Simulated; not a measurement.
**Zr2As3: a trial structure relaxed**

Where does Zr2As3 go from the start given, A-type sesquioxide type (P-3m1, No. 164)?

Method: DFT PBE, scalar-relativistic, plane waves, PAW.

## Step 1: The starting structure

It takes space group P-3m1 (No. 164, trigonal). Conventional cell: a = 4.099 Å, b = 4.099 Å, c = 6.377 Å, α = 90.00°, β = 90.00°, γ = 120.00°. Zr (site symmetry 3m) is surrounded by 7 As at 2.47 to 2.84 Å. Around As (site symmetry -3m) lie 6 Zr at 2.84 Å. As (site symmetry 3m) has 4 Zr at 2.47 to 2.55 Å as nearest neighbours.

As a file:

```
Zr As
1.0
     4.09881    0.00000    0.00000
    -2.04940    3.54967    0.00000
     0.00000    0.00000    6.37708
Zr As
2 3
Direct
  0.33333 0.66667 0.24500
  0.66667 0.33333 0.75500
  0.00000 0.00000 0.00000
  0.33333 0.66667 0.64500
  0.66667 0.33333 0.35500
```

## Step 2: Quick check of gap, pressure and forces

File input.yaml:

```yaml
crystal:
  lattice:
    - [4.0988096916, 0.0, 0.0]
    - [-2.0494048458, 3.5496733182, 0.0]
    - [0.0, 0.0, 6.3770820836]
  atoms:
    - { symbol: Zr, position: [0.3333333333, 0.6666666667, 0.245] }
    - { symbol: Zr, position: [0.6666666667, 0.3333333333, 0.755] }
    - { symbol: As, position: [0.0, 0.0, 0.0] }
    - { symbol: As, position: [0.3333333333, 0.6666666667, 0.645] }
    - { symbol: As, position: [0.6666666667, 0.3333333333, 0.355] }
basis:
  ecutwfc: 420
kpoints:
  mp_grid: { grid: [6, 6, 4] }
hamiltonian:
  xc: pbe
scf:
  occupations: { method: gaussian, width: 0.1 }
  lower_state_search: "off"
output:
  forces: true
  stress: true
  eigenvalues: true
```

Started as:

```
$ dft run input.yaml --threads 1 --pin off --max-ram 2560MiB --backend cpu --events-out ev --progress --plain --runs-dir out
```

The program printed, shortened:

```text
[...]
SCF converged after 8 iterations
Free energy (F): -22936.868446 eV
[...]
E sigma→0 (E₀):  -22936.861669 eV
Entropy (-TS):   -0.013554 eV (-2.711 meV/atom)
Fermi energy:    14.653642 eV
[...]
--- Forces (eV/Å), atoms counted from 1 ---
  atom   1  Zr    -0.00000000    -0.00000000    -3.20506772
  atom   2  Zr     0.00000000     0.00000000     3.20506772
  atom   3  As     0.00000000     0.00000000     0.00000000
  atom   4  As    -0.00000000    -0.00000000    -0.31595869
  atom   5  As     0.00000000     0.00000000     0.31595869
[...]
--- Stress (GPa, compression-positive) ---
       29.394231      -0.000000       0.000000
        0.000000      29.394231       0.000000
        0.000000       0.000000      28.412045
  P = ⅓ Tr σ = 29.0668 GPa (290.668 kbar)
--- Band table (eV; the first three rows and the last of 24) ---
[...]
```

It took 6 s on 1 thread of Arm Neoverse V1, shared host; peak memory 0.39 GiB.

Read-out: pressure 29.1 GPa, largest force 3.21 eV/Å, gap on this mesh none (metal). Stress or forces are large, so a loose relaxation on a coarse mesh comes first.

## Step 3: A loose first relaxation

Edit input.yaml of step 2 so:

```diff
@@ -24 +24,6 @@
   eigenvalues: true
+relax:
+  adjacent_minimum: "off"
+  f_tol: 0.04
+  max_steps: 70
+  cell: { stress_tol: 0.4 }
```

Started as:

```
$ dft run input.yaml --threads 1 --pin off --max-ram 2560MiB --backend cpu --events-out ev --progress --plain --runs-dir out
```

The program printed:

```text
Warning: RAYON_NUM_THREADS=1 ignored (pool sized by the plan → 1); use --threads N
Engine: dft, aarch64-unknown-linux-gnu
Pseudopotentials: kind: paw
Pseudopotential: Zr, paw, valence charge 12, recommended cutoff 420 eV (normal), Zr.paw
Pseudopotential: As, paw, valence charge 15, recommended cutoff 420 eV (normal), As.paw
Functional definition: PBE
  parameter kappa = 0.804
  parameter beta = 0.06672455060314922
  exchange = pbe_x(kappa = kappa, mu = beta*pi^2/3)
  correlation = pbe_c(beta = beta)
Crystal: 5 atoms, lattice volume = 92.783 Å³
Basis set: ecut = 420 eV, 1797 PW (Γ), exchange–correlation on 60×60×90 points (8 copies of the dense FFT grid, shifted against one another)
Bands: 42, of which v1, the nominal top of the filled ones, is band 35 counted from 1 (34 counted from 0)
Symmetry: 12 space group operations
Space group: P-3m1 (ITA 164), of the structure as read, at distance tolerance 4.5e-5 Å
k-points: 24 of 144
Non-local potential: Zr, projectors of the file, l = 0: 3, l = 1: 2, l = 2: 2, l = 3: 2
Non-local potential: As, projectors of the file, l = 0: 2, l = 1: 2, l = 2: 3, l = 3: 1
PAW form: soft (Blöchl's): semilocal exchange-correlation on the pseudo side does not see the compensation charge
PAW one-centre angular grid: Zr, 590 points (default); XC on 64 Gauss nodes
PAW one-centre angular grid: As, 590 points (default); XC on 64 Gauss nodes
Initial density: superposition of atomic densities (neutral atoms: chi_scale 0, normalization atom), corrected by the library's trained network
Initial wavefunctions: pseudopotential atomic-orbital guess
Functional: x = pbe(κ = 0.804, μ = 0.2195149727645171), c = pbe(β = 0.06672455060314922)
SCF iter   1: F=—  HF=-22936.867575 eV  |F-HF|=—  |Δ(HF+E_count)|=         —  Δρ=4.70e-3  dr2=2.34e-2  ethr=1.77e-3  ⟨swp⟩=5.7  Hψ=3753  notcnv=0
preconditioner: auto → LDOS  [metal: Δε(μ)=0.065 eV  Ē_g=7.363 eV  σ=0.100 eV  W_gap=0.35  n_scr=22 (ndim 8)  ℏωp=18.5 eV  f_vac=0.011  D(μ)=2.64/eV (n_scr^D=22)  β→1.0]
SCF iter   2: F=—  HF=-22936.868635 eV  |F-HF|=—  |Δ(HF+E_count)|=   1.06e-3  Δρ=9.19e-4  dr2=9.35e-4  ethr=3.39e-5  ⟨swp⟩=2.1  Hψ=1506  notcnv=0  defer=3
preconditioner: auto → Kerker (q_TF=auto, 2.597 Å⁻¹)  [metal: Δε(μ)=0.053 eV  Ē_g=7.348 eV  σ=0.100 eV  W_gap=0.29  n_scr=22 (ndim 8)  ℏωp=18.5 eV  f_vac=0.010  D(μ)=2.71/eV (n_scr^D=22)  β→0.5]
SCF iter   3: F=—  HF=-22936.868518 eV  |F-HF|=—  |Δ(HF+E_count)|=   1.18e-4  Δρ=3.74e-4  dr2=3.17e-4  ethr=1.35e-6  ⟨swp⟩=2.0  Hψ=1765  notcnv=0  defer=3
SCF iter   4: F=—  HF=-22936.868452 eV  |F-HF|=—  |Δ(HF+E_count)|=   6.56e-5  Δρ=2.38e-4  dr2=1.03e-4  ethr=4.60e-7  ⟨swp⟩=2.0  Hψ=1622  notcnv=0  defer=3
SCF iter   5: F=—  HF=-22936.868437 eV  |F-HF|=—  |Δ(HF+E_count)|=   1.51e-5  Δρ=6.10e-5  dr2=1.38e-5  ethr=1.49e-7  ⟨swp⟩=2.0  Hψ=1196  notcnv=0  defer=3
SCF iter   6: F=—  HF=-22936.868447 eV  |F-HF|=—  |Δ(HF+E_count)|=   9.84e-6  Δρ=2.62e-5  dr2=2.40e-6  ethr=1.99e-8  ⟨swp⟩=2.0  Hψ=1739  notcnv=0  defer=3
SCF iter   7: F=—  HF=-22936.868446 eV  |F-HF|=—  |Δ(HF+E_count)|=   8.24e-7  Δρ=1.35e-5  dr2=2.62e-7  ethr=3.48e-9  ⟨swp⟩=2.0  Hψ=1743  notcnv=0  defer=3
SCF iter   8: F=-22936.868446 eV  HF=-22936.868446 eV  |F-HF|=4.20e-9  |Δ(HF+E_count)|=   9.66e-9  Δρ=4.16e-6  dr2=2.19e-8  ethr=1.45e-10  ⟨swp⟩=8.2  Hψ=4113  notcnv=0
SCF 1 converged in 8 iterations: F = -22936.868446 eV  dr2 = 2.19e-8
relax step   1: F+E_penalty+E_count = -22936.86844597 eV  Δ(F+E_penalty+E_count) = +0.000e0 eV  max|allowed force component| = 3.205e0 eV/Å  Δτ_max = 0.0000 Å  P = +29.067 GPa  Ω = 92.783 Å³  (8 SCF iters, dr2 threshold 1.00e-7 eV, accepted)
Crystal: 5 atoms, lattice volume = 106.933 Å³
Basis set: ecut = 420 eV, 2069 PW (Γ), exchange–correlation on 60×60×90 points (8 copies of the dense FFT grid, shifted against one another)
Initial density: handed on by an earlier stage of this run
Initial wavefunctions: those handed on with the density
iter 1 solved again at ethr=1.24e-3 eV; its pass at ethr=3.10e-3 eV (dr2=8.56e-1 eV) is discarded
SCF iter   1: F=—  HF=-22938.929778 eV  |F-HF|=—  |Δ(HF+E_count)|=         —  Δρ=1.58e-2  dr2=8.57e-1  ethr=1.24e-3  ⟨swp⟩=1.0  Hψ=5611  notcnv=0
preconditioner: auto → LDOS  [metal: Δε(μ)=0.003 eV  Ē_g=6.722 eV  σ=0.100 eV  W_gap=0.02  n_scr=34 (ndim 8)  ℏωp=17.2 eV  f_vac=0.029  D(μ)=3.65/eV (n_scr^D=22)  β→1.0]
SCF iter   2: F=—  HF=-22938.794265 eV  |F-HF|=—  |Δ(HF+E_count)|=   1.36e-1  Δρ=7.44e-3  dr2=8.17e-2  ethr=1.24e-3  ⟨swp⟩=3.1  Hψ=1645  notcnv=0  defer=2
SCF iter   3: F=—  HF=-22938.781027 eV  |F-HF|=—  |Δ(HF+E_count)|=   1.32e-2  Δρ=3.47e-3  dr2=4.51e-2  ethr=1.18e-4  ⟨swp⟩=2.0  Hψ=1852  notcnv=0  defer=32
SCF iter   4: F=—  HF=-22938.772286 eV  |F-HF|=—  |Δ(HF+E_count)|=   8.74e-3  Δρ=8.08e-4  dr2=2.44e-3  ethr=6.53e-5  ⟨swp⟩=2.0  Hψ=1261  notcnv=0  defer=32
SCF iter   5: F=—  HF=-22938.771854 eV  |F-HF|=—  |Δ(HF+E_count)|=   4.32e-4  Δρ=1.56e-4  dr2=9.36e-5  ethr=3.53e-6  ⟨swp⟩=2.2  Hψ=1433  notcnv=0  defer=32
SCF iter   6: F=—  HF=-22938.771842 eV  |F-HF|=—  |Δ(HF+E_count)|=   1.17e-5  Δρ=5.88e-5  dr2=4.76e-6  ethr=1.36e-7  ⟨swp⟩=2.0  Hψ=1640  notcnv=0  defer=32
SCF iter   7: F=-22938.771839 eV  HF=-22938.771839 eV  |F-HF|=1.32e-8  |Δ(HF+E_count)|=   2.85e-6  Δρ=1.69e-5  dr2=3.25e-7  ethr=7.25e-10  ⟨swp⟩=9.2  Hψ=5319  notcnv=0
SCF 2 converged in 7 iterations: F = -22938.771839 eV  dr2 = 3.25e-7
relax step   2: F+E_penalty+E_count = -22938.77183946 eV  Δ(F+E_penalty+E_count) = -1.903e0 eV  max|allowed force component| = 1.050e0 eV/Å  Δτ_max = 0.1281 Å  P = +4.233 GPa  Ω = 106.933 Å³  energy of the carried Pulay correction = -3.053e-3 eV  (7 SCF iters, dr2 threshold 5.00e-7 eV, accepted)
Crystal: 5 atoms, lattice volume = 109.866 Å³
Basis set: ecut = 420 eV, 2129 PW (Γ), exchange–correlation on 60×60×90 points (8 copies of the dense FFT grid, shifted against one another)
iter 1 solved again at ethr=1.62e-3 eV; its pass at ethr=3.10e-3 eV (dr2=1.12e0 eV) is discarded
SCF iter   1: F=—  HF=-22939.379113 eV  |F-HF|=—  |Δ(HF+E_count)|=         —  Δρ=1.69e-2  dr2=1.12e0  ethr=1.62e-3  ⟨swp⟩=1.0  Hψ=5577  notcnv=0
preconditioner: auto → LDOS  [metal: Δε(μ)=0.016 eV  Ē_g=6.552 eV  σ=0.100 eV  W_gap=0.09  n_scr=34 (ndim 8)  ℏωp=17.0 eV  f_vac=0.017  D(μ)=3.75/eV (n_scr^D=34)  β→1.0]
SCF iter   2: F=—  HF=-22939.227752 eV  |F-HF|=—  |Δ(HF+E_count)|=   1.51e-1  Δρ=6.81e-3  dr2=7.03e-2  ethr=1.62e-3  ⟨swp⟩=3.0  Hψ=1541  notcnv=0
SCF iter   3: F=—  HF=-22939.214428 eV  |F-HF|=—  |Δ(HF+E_count)|=   1.33e-2  Δρ=3.16e-3  dr2=2.72e-2  ethr=1.02e-4  ⟨swp⟩=2.0  Hψ=1731  notcnv=0  defer=38
SCF iter   4: F=—  HF=-22939.209107 eV  |F-HF|=—  |Δ(HF+E_count)|=   5.32e-3  Δρ=8.61e-4  dr2=3.44e-3  ethr=3.94e-5  ⟨swp⟩=2.0  Hψ=1341  notcnv=0  defer=38
SCF iter   5: F=—  HF=-22939.208540 eV  |F-HF|=—  |Δ(HF+E_count)|=   5.67e-4  Δρ=1.63e-4  dr2=8.12e-5  ethr=4.99e-6  ⟨swp⟩=2.0  Hψ=1631  notcnv=0  defer=38
SCF iter   6: F=—  HF=-22939.208441 eV  |F-HF|=—  |Δ(HF+E_count)|=   9.92e-5  Δρ=4.42e-5  dr2=5.01e-6  ethr=1.18e-7  ⟨swp⟩=2.0  Hψ=1760  notcnv=0  defer=38
SCF iter   7: F=—  HF=-22939.208441 eV  |F-HF|=—  |Δ(HF+E_count)|=   2.01e-7  Δρ=1.50e-5  dr2=3.64e-7  ethr=7.25e-10  ⟨swp⟩=9.5  Hψ=5443  notcnv=0
SCF iter   8: F=-22939.208441 eV  HF=-22939.208441 eV  |F-HF|=9.35e-9  |Δ(HF+E_count)|=   2.76e-7  Δρ=5.86e-6  dr2=3.21e-8  ethr=5.28e-10  ⟨swp⟩=4.1  Hψ=3560  notcnv=0
SCF 3 converged in 8 iterations: F = -22939.208441 eV  dr2 = 3.21e-8
relax step   3: F+E_penalty+E_count = -22939.20844052 eV  Δ(F+E_penalty+E_count) = -4.366e-1 eV  max|allowed force component| = 4.596e-1 eV/Å  Δτ_max = 0.1593 Å  P = -1.780 GPa  Ω = 109.866 Å³  energy of the carried Pulay correction = -3.633e-3 eV  (8 SCF iters, dr2 threshold 5.00e-7 eV, accepted)
[... from here on, the SCF cycles and remarks between the steps are left out ...]
relax step   4: F+E_penalty+E_count = -22939.27945012 eV  Δ(F+E_penalty+E_count) = -7.101e-2 eV  max|allowed force component| = 4.812e-1 eV/Å  Δτ_max = 0.1549 Å  P = -3.184 GPa  Ω = 108.573 Å³  energy of the carried Pulay correction = -3.380e-3 eV  (9 SCF iters, dr2 threshold 5.00e-7 eV, accepted)
relax step   5: F+E_penalty+E_count = -22939.35275772 eV  Δ(F+E_penalty+E_count) = -7.331e-2 eV  max|allowed force component| = 8.713e-2 eV/Å  Δτ_max = 0.0706 Å  P = -1.951 GPa  Ω = 107.900 Å³  energy of the carried Pulay correction = -3.247e-3 eV  (9 SCF iters, dr2 threshold 5.00e-7 eV, accepted)
relax step   6: F+E_penalty+E_count = -22939.35702695 eV  Δ(F+E_penalty+E_count) = -4.269e-3 eV  max|allowed force component| = 1.738e-1 eV/Å  Δτ_max = 0.0221 Å  P = -1.249 GPa  Ω = 106.834 Å³  energy of the carried Pulay correction = -3.034e-3 eV  (7 SCF iters, dr2 threshold 5.00e-7 eV, accepted)
relax step   7: F+E_penalty+E_count = -22939.37972832 eV  Δ(F+E_penalty+E_count) = -2.270e-2 eV  max|allowed force component| = 3.449e-2 eV/Å  Δτ_max = 0.0288 Å  P = -0.350 GPa  Ω = 105.808 Å³  energy of the carried Pulay correction = -2.826e-3 eV  (9 SCF iters, dr2 threshold 5.00e-7 eV, accepted)
relax step   8: F+E_penalty+E_count = -22939.38051186 eV  Δ(F+E_penalty+E_count) = -7.835e-4 eV  max|allowed force component| = 2.414e-2 eV/Å  Δτ_max = 0.0102 Å  P = +0.054 GPa  Ω = 105.375 Å³  energy of the carried Pulay correction = -2.738e-3 eV  (6 SCF iters, dr2 threshold 4.73e-7 eV, accepted)
relax step   9: F+E_penalty+E_count = -22939.39029735 eV  Δ(F+E_penalty+E_count) = -9.785e-3 eV  max|allowed force component| = 2.394e-2 eV/Å  Δτ_max = 0.0000 Å  P = +0.186 GPa  Ω = 105.375 Å³  stress off target by 4.58e-1 GPa  SCF on the basis re-selected at this cell (its energy is not comparable with the rows above)  (6 SCF iters)
relax step  10: F+E_penalty+E_count = -22939.39093876 eV  Δ(F+E_penalty+E_count) = -6.414e-4 eV  max|allowed force component| = 2.576e-3 eV/Å  Δτ_max = 0.0030 Å  P = +0.025 GPa  Ω = 105.515 Å³  energy of the carried Pulay correction = -2.011e-5 eV  (5 SCF iters, dr2 threshold 5.00e-7 eV, accepted)
iter 1 solved again at ethr=2.43e-8 eV; its pass at ethr=3.10e-3 eV (dr2=1.68e-5 eV) is discarded
SCF iter   1: F=—  HF=-22939.390925 eV  |F-HF|=—  |Δ(HF+E_count)|=         —  Δρ=1.12e-5  dr2=1.21e-7  ethr=2.43e-8  ⟨swp⟩=3.2  Hψ=6624  notcnv=0
preconditioner: auto → Kerker (q_TF=auto, 2.542 Å⁻¹)  [metal: Δε(μ)=0.078 eV  Ē_g=6.904 eV  σ=0.100 eV  W_gap=0.41  n_scr=34 (ndim 8)  ℏωp=17.3 eV  f_vac=0.007  D(μ)=2.65/eV (n_scr^D=22)]
SCF iter   2: F=—  HF=-22939.390951 eV  |F-HF|=—  |Δ(HF+E_count)|=   2.59e-5  Δρ=7.30e-6  dr2=6.50e-8  ethr=1.76e-10  ⟨swp⟩=1.4  Hψ=1091  notcnv=0
SCF iter   3: F=—  HF=-22939.390951 eV  |F-HF|=—  |Δ(HF+E_count)|=   7.32e-8  Δρ=1.68e-6  dr2=4.37e-9  ethr=9.42e-11  ⟨swp⟩=2.0  Hψ=1302  notcnv=0
SCF iter   4: F=-22939.390951 eV  HF=-22939.390951 eV  |F-HF|=4.00e-9  |Δ(HF+E_count)|=   1.37e-9  Δρ=1.15e-6  dr2=1.15e-9  ethr=4.64e-12  ⟨swp⟩=5.0  Hψ=3854  notcnv=0
SCF 11 converged in 4 iterations: F = -22939.390951 eV  dr2 = 1.15e-9
relax step  11: F+E_penalty+E_count = -22939.39095100 eV  Δ(F+E_penalty+E_count) = -1.224e-5 eV  max|allowed force component| = 2.725e-3 eV/Å  Δτ_max = 0.0000 Å  P = +0.025 GPa  Ω = 105.515 Å³  stress off target by 2.48e-2 GPa  SCF on the basis re-selected at this cell (its energy is not comparable with the rows above)  (4 SCF iters)
basis re-selected at this cell: Δ(F+E_penalty+E_count) = -1.224e-5 eV, ΔP = +0.000 GPa vs the last step (what re-selecting the basis moved, of the pressure what is left beyond the Pulay correction that the steps carried, after the strain that the cell walked since its last selection, with what the two solves' SCF thresholds leave and, on support functions, any second-order correction that the steps lacked; it is no measure of the basis error at this ecutwfc). This SCF's stress stands 2.48e-2 GPa from its target on what of the cell is left free (relax.cell.stress_tol is 4.00e-1 GPa) and its largest allowed force component is 2.72e-3 eV/Å (relax.f_tol is 4.00e-2 eV/Å): within both
SCF converged after 4 iterations
Free energy (F): -22939.390951 eV
Harris-Foulkes:  -22939.390951 eV  (|F-HF|=4.00e-9)
Internal energy: -22939.377708 eV  (E = F + TS)
E sigma→0 (E₀):  -22939.384329 eV
Entropy (-TS):   -0.013243 eV (-2.649 meV/atom)
Fermi energy:    12.791513 eV
--- Per-component energies (eV) ---
  E_band       = -822.767788
  E_kinetic    = 977.253366
  E_local      = -6238.545925  (includes V_loc(G=0)·N_el)
  E_nonlocal   = -1852.043747
  E_hartree    = 3189.006135
  E_xc         = -563.034282
  E_vxc        = -622.567842  (∫ρ·V_xc dr)
  E_paw        = -11413.801427  (= ΣΔE_a)
  E_vpaw       = 535.123057  (= ΣTr[D̂ρ^β])
  E_aug_tail   = 0.000076  (compensation charges beyond the density's cutoff)
  E_ewald      = -7038.211904
  E_smearing   = -0.013243  (= −TS)
  E_closure    = 0.000000  (closes the sum)
  Σ components = -22939.390951   (vs F -22939.390951, Δ=0.00e0)
--- Forces (eV/Å), atoms counted from 1 ---
  atom   1  Zr    -0.00000000     0.00000000     0.00272498
  atom   2  Zr     0.00000000    -0.00000000    -0.00272498
  atom   3  As    -0.00000000     0.00000000     0.00000000
  atom   4  As    -0.00000000    -0.00000000    -0.00008151
  atom   5  As     0.00000000     0.00000000     0.00008151
  max |Σ_I F_I| component: 4.34e-18 eV/Å
--- Stress (GPa, compression-positive) ---
        0.024773      -0.000000      -0.000000
        0.000000       0.024773       0.000000
       -0.000000       0.000000       0.024447
  P = ⅓ Tr σ = 0.0247 GPa (0.247 kbar)
--- Band table (eV; the first three rows and the last of 24) ---
  k-point 0: bands = ["-36.5714", "-36.5615", "-22.7524", "-22.7524", "-22.7381", "-22.7342", "-22.7342", "-22.7287", "-22.7287", "-22.7253", "-22.7253", "-22.7142", "-22.7070", "-22.7070", "-22.6937", "-22.6804", "-22.6804", "-14.6898", "-14.6030", "-14.6030", "-14.5890", "-14.5890", "-14.5625", "-0.2872", "1.6091", "3.4083", "9.4558", "9.5329", "9.5329", "9.6741", "9.8866", "9.8866", "12.1480", "12.6569", "12.6569", "13.1889", "13.1889", "14.0551", "14.5592", "14.5592", "15.2507", "15.2507"]
  k-point 1: bands = ["-36.5713", "-36.5616", "-22.7524", "-22.7524", "-22.7381", "-22.7341", "-22.7341", "-22.7287", "-22.7287", "-22.7252", "-22.7252", "-22.7142", "-22.7070", "-22.7070", "-22.6937", "-22.6804", "-22.6804", "-14.6815", "-14.6022", "-14.6022", "-14.5898", "-14.5898", "-14.5712", "-0.1856", "1.3145", "3.7440", "8.2314", "9.2152", "9.2152", "10.4840", "10.4840", "11.1081", "12.0696", "12.2367", "12.2367", "13.2837", "13.2837", "13.9908", "13.9908", "14.2269", "15.1618", "16.1540"]
  k-point 2: bands = ["-36.5712", "-36.5618", "-22.7524", "-22.7524", "-22.7381", "-22.7341", "-22.7341", "-22.7288", "-22.7288", "-22.7252", "-22.7252", "-22.7142", "-22.7070", "-22.7070", "-22.6937", "-22.6804", "-22.6804", "-14.6716", "-14.6013", "-14.6013", "-14.5907", "-14.5907", "-14.5814", "-0.0519", "1.0323", "4.0632", "7.6462", "9.0651", "9.0651", "11.3038", "11.3038", "11.5379", "11.5379", "11.7574", "12.4485", "12.9031", "12.9031", "13.5867", "14.2670", "14.2670", "16.1772", "16.2988"]
  k-point 23: bands = ["-36.5616", "-36.5616", "-22.7514", "-22.7514", "-22.7371", "-22.7331", "-22.7249", "-22.7249", "-22.7216", "-22.7191", "-22.7191", "-22.7122", "-22.7084", "-22.7084", "-22.6992", "-22.6992", "-22.6821", "-14.6856", "-14.6821", "-14.6821", "-14.6366", "-14.5824", "-14.5824", "1.9131", "1.9830", "1.9830", "7.7677", "7.9501", "7.9501", "9.8008", "9.8008", "9.9228", "11.1176", "12.5400", "12.5400", "14.3152", "14.6640", "14.6640", "15.5016", "15.7413", "15.7413", "16.4635"]
--- Relaxed structure (9 steps of the walk, 9 accepted, 2 SCFs on fresh bases) ---
  F+E_penalty+E_count = -22939.39095100 eV   max|allowed force component| = 2.725e-3 eV/Å   (the final SCF, on the basis selected at the relaxed cell)
  cell:  # Å, volume = 105.5153 Å³
    - [4.082275532265877, 8.253584726034925e-33, 4.3207719074195283e-17]
    - [-2.0411377661329384, 3.53535431618989, -2.1603859537097632e-17]
    - [6.722419236640585e-17, 1.9533149467362046e-32, 7.31105909284379]
  atoms:
    - { symbol: Zr, position: [0.33333333333333326, 0.6666666666666665, 0.20115699397252582] }
    - { symbol: Zr, position: [0.6666666666666665, 0.33333333333333326, 0.7988430060274738] }
    - { symbol: As, position: [1.6775806596113713e-34, -3.7979578406782506e-34, 2.5434304102961767e-18] }
    - { symbol: As, position: [0.33333333333333326, 0.6666666666666665, 0.6030371299033371] }
    - { symbol: As, position: [0.6666666666666665, 0.33333333333333326, 0.39696287009666265] }
```

Run time: 76 s. Hardware: 1 thread of Arm Neoverse V1, shared host; peak memory 0.42 GiB.

The steps of the relaxation:

| step | energy from step 1 (eV/cell) | largest force component (eV/Å) | pressure (GPa) | volume (Å³) |
| --- | --- | --- | --- | --- |
| 1 | 0.0000 | 3.2051 | 29.07 | 92.78 |
| 2 | -1.9034 | 1.0501 | 4.23 | 106.93 |
| 3 | -2.3400 | 0.4596 | -1.78 | 109.87 |
| 4 | -2.4110 | 0.4812 | -3.18 | 108.57 |
| 5 | -2.4843 | 0.0871 | -1.95 | 107.90 |
| 6 | -2.4886 | 0.1738 | -1.25 | 106.83 |
| 7 | -2.5113 | 0.0345 | -0.35 | 105.81 |
| 8 | -2.5121 | 0.0241 | 0.05 | 105.38 |
| 9 | -2.5219 | 0.0239 | 0.19 | 105.38 |
| 10 | -2.5225 | 0.0026 | 0.02 | 105.52 |
| 11 | -2.5225 | 0.0027 | 0.02 | 105.52 |

Step 1 is the start. Steps 9, 11 each repeat the geometry before them on a plane-wave basis chosen anew, so the energy can jump there without any move.

|  | before | after | change |
| --- | --- | --- | --- |
| a (Å) | 4.099 | 4.082 | -0.4 % |
| b (Å) | 4.099 | 4.082 | -0.4 % |
| c (Å) | 6.377 | 7.311 | +14.6 % |
| volume (Å³/atom) | 18.56 | 21.10 | +13.7 % |
| shortest distance (Å) | 2.468 | 2.758 | +11.7 % |
| space group (0.01 Å) | P-3m1 | P-3m1 | same |

Forces and stress were held to the start's 12 operations: a distortion of lower symmetry was not tested.

(Continued in part 2 of 2.)
